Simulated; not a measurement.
# ZnSn2N3: from a guess to a relaxed structure

Where does this trial cell of ZnSn2N3 go when cell and atoms are let free?

Program: an electronic-structure code. Level of theory: DFT PBE, scalar-relativistic, plane waves, PAW. These are calculated values, not measurements.

**1. The structure to begin with**

The structure is tetragonal, space group P-4m2 (No. 115). The conventional cell has a = 3.807 Å, b = 3.807 Å, c = 7.831 Å, α = 90.00°, β = 90.00°, γ = 90.00°. Zn (site symmetry -4m2) has 2 Sn at 2.10 Å and 4 N at 2.69 Å as nearest neighbours. Sn (site symmetry 2mm) is surrounded by 2 N at 2.03 Å and 1 Zn at 2.10 Å. N (site symmetry -4m2) has 4 Zn at 2.69 Å as nearest neighbours. Around N (site symmetry 2mm) lie 2 Sn at 2.03 Å.

Coordinates:

```
Zn Sn N
1.0
     3.80699    0.00000    0.00000
     0.00000    3.80699    0.00000
     0.00000    0.00000    7.83100
Zn Sn N
1 2 3
Direct
  0.50000 0.50000 0.00000
  0.50000 0.50000 0.26762
  0.50000 0.50000 0.73238
  0.00000 0.00000 0.00000
  0.00000 0.50000 0.35612
  0.50000 0.00000 0.64388
```

A structure generator made this guess: random cell by space group and Wyckoff sites (P-4m2, No. 115). Its size is a rough estimate.

**2. The guess as it stands, on a coarse mesh**

input.yaml reads:

```yaml
crystal:
  lattice:
    - [3.80698936, 0.0, 0.0]
    - [0.0, 3.80698936, 0.0]
    - [0.0, 0.0, 7.83099706]
  atoms:
    - { symbol: Zn, position: [0.5, 0.5, 0.0] }
    - { symbol: Sn, position: [0.5, 0.5, 0.26762358] }
    - { symbol: Sn, position: [0.5, 0.5, 0.73237642] }
    - { symbol: "N", position: [0.0, 0.0, 0.0] }
    - { symbol: "N", position: [0.0, 0.5, 0.3561226] }
    - { symbol: "N", position: [0.5, 0.0, 0.6438774] }
basis:
  ecutwfc: 420
kpoints:
  mp_grid: { grid: [4, 4, 2] }
hamiltonian:
  xc: pbe
scf:
  occupations: { method: gaussian, width: 0.1 }
  lower_state_search: "off"
output:
  forces: true
  stress: true
  eigenvalues: true
```

Started as:

```
dft run input.yaml --threads 1 --pin off --max-ram 2560MiB --backend cpu --events-out ev --progress --plain --runs-dir out
```

The log of the run, shortened:

```text
[...]
SCF converged after 9 iterations
Free energy (F): -16506.133789 eV
[...]
E sigma→0 (E₀):  -16506.106626 eV
Entropy (-TS):   -0.054325 eV (-9.054 meV/atom)
Fermi energy:    6.296981 eV
[...]
--- Forces (eV/Å), atoms counted from 1 ---
  atom   1  Zn    -0.00000000     0.00000000     0.00000000
  atom   2  Sn     0.00000000     0.00000000     7.25052329
  atom   3  Sn     0.00000000     0.00000000    -7.25052329
  atom   4  N     -0.00000000     0.00000000     0.00000000
  atom   5  N      0.00000000     0.00000000     1.11486532
  atom   6  N     -0.00000000     0.00000000    -1.11486532
[...]
--- Stress (GPa, compression-positive) ---
       -9.840378       0.000000      -0.000000
        0.000000      -9.840378       0.000000
       -0.000000       0.000000      46.611499
  P = ⅓ Tr σ = 8.9769 GPa (89.769 kbar)
--- Band table (eV; the first three rows and the last of 12) ---
[...]
```

Run time: 6.1 s. Hardware: 1 thread of Intel Xeon at 2.70GHz, shared host; peak memory 0.37 GiB.

From the probe: pressure 9.0 GPa, largest force 7.25 eV/Å, gap on this mesh none (metal). A guess like this is first relaxed loosely on the coarse mesh.

[end of part 1 of 3]
